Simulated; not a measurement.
A first try at an atomisation energy of Cl2GaI, SMILES [Cl][Ga]([Cl])[I], using the program's Python interface.

Script `tae.py`:
```python
'''Atomisation energy of Cl2GaI at the given geometry.'''

from collections import Counter

import dft as az


def energy_of(molecule, charge=0, unpaired=0):
    calc = (
        molecule.calculation()
        .basis(gaussian='def2-SVPD')
        .functional('cam_b3lyp')
    )
    if charge:
        calc = calc.charge(charge)
    if unpaired:
        calc = calc.spin('collinear', total=unpaired)
    report = calc.run(threads=1).report()
    if report['published_state_doubts']:
        print('  doubts:', report['published_state_doubts'])
    return report['free_energy_ev']

geometry = (
    az.Crystal.molecule()
    .atom('Cl', [1.6883, 0.1269, 1.6647])
    .atom('Ga', [-0.0994, -0.073, 0.1896])
    .atom('Cl', [-0.2362, -1.9695, -0.4837])
    .atom('I', [-1.2973, 1.8552, -1.3909])
)

# unpaired electrons of the ground-state atoms
unpaired = {'Cl': 1, 'Ga': 1, 'I': 1}
counts = Counter(site.symbol for site in geometry.cartesian_sites)
atom_energy = {s: energy_of(az.Crystal.molecule().atom(s, (0, 0, 0)), 0, unpaired[s]) for s in counts}
whole = energy_of(geometry, 0, 0)
for s, e in atom_energy.items():
    print(f'{s:2s} x{counts[s]}  {e:14.5f} eV')
print(f'Cl2GaI: {whole:.5f} eV')
split = sum(counts[s] * e for s, e in atom_energy.items()) - whole
print(f'atomisation energy (no zero-point term): {96.485332 * split:.1f} kJ/mol, {split / sum(counts.values()):.3f} eV an atom')
```

Running `python tae.py` prints:
```text
Traceback (most recent call last):
  File "tae.py", line 34, in <module>
    atom_energy = {s: energy_of(az.Crystal.molecule().atom(s, (0, 0, 0)), 0, unpaired[s]) for s in counts}
                      ~~~~~~~~~^^^^^^^^^^^^^^^^^^^^^^^^^^^^^^^^^^^^^^^^^^^^^^^^^^^^^^^^^^
  File "tae.py", line 18, in energy_of
    report = calc.run(threads=1).report()
TypeError: 'dict' object is not callable
```

Find the fault and give the corrected script.

The fault: report is a dict, not a method. The correction:

```diff
--- before
+++ after
@@ -17,3 +17,3 @@
         calc = calc.spin('collinear', total=unpaired)
-    report = calc.run(threads=1).report()
+    report = calc.run(threads=1).report
     if report['published_state_doubts']:
```

After the fix:

```console
$ python tae.py
Cl x2    -12517.64061 eV
Ga x1    -52373.15630 eV
I  x1     -8100.25670 eV
Cl2GaI: -85517.49911 eV
atomisation energy (no zero-point term): 849.5 kJ/mol, 2.201 eV an atom
```

Notes:
- Total energies depend on the basis set; only differences at equal settings carry meaning.
- The geometry is a force-field or estimated start, not a minimum of this method, and the basis set is short of its limit. All parts are taken at fixed geometry, without zero-point energy.
- def2 sets replace the cores of elements past krypton by effective core potentials.
- The spin-orbit lowering of heavy atoms is left out.
- The whole script took 11 s on 1 thread of Arm Neoverse V2 (shared host), peak memory 0.48 GiB.
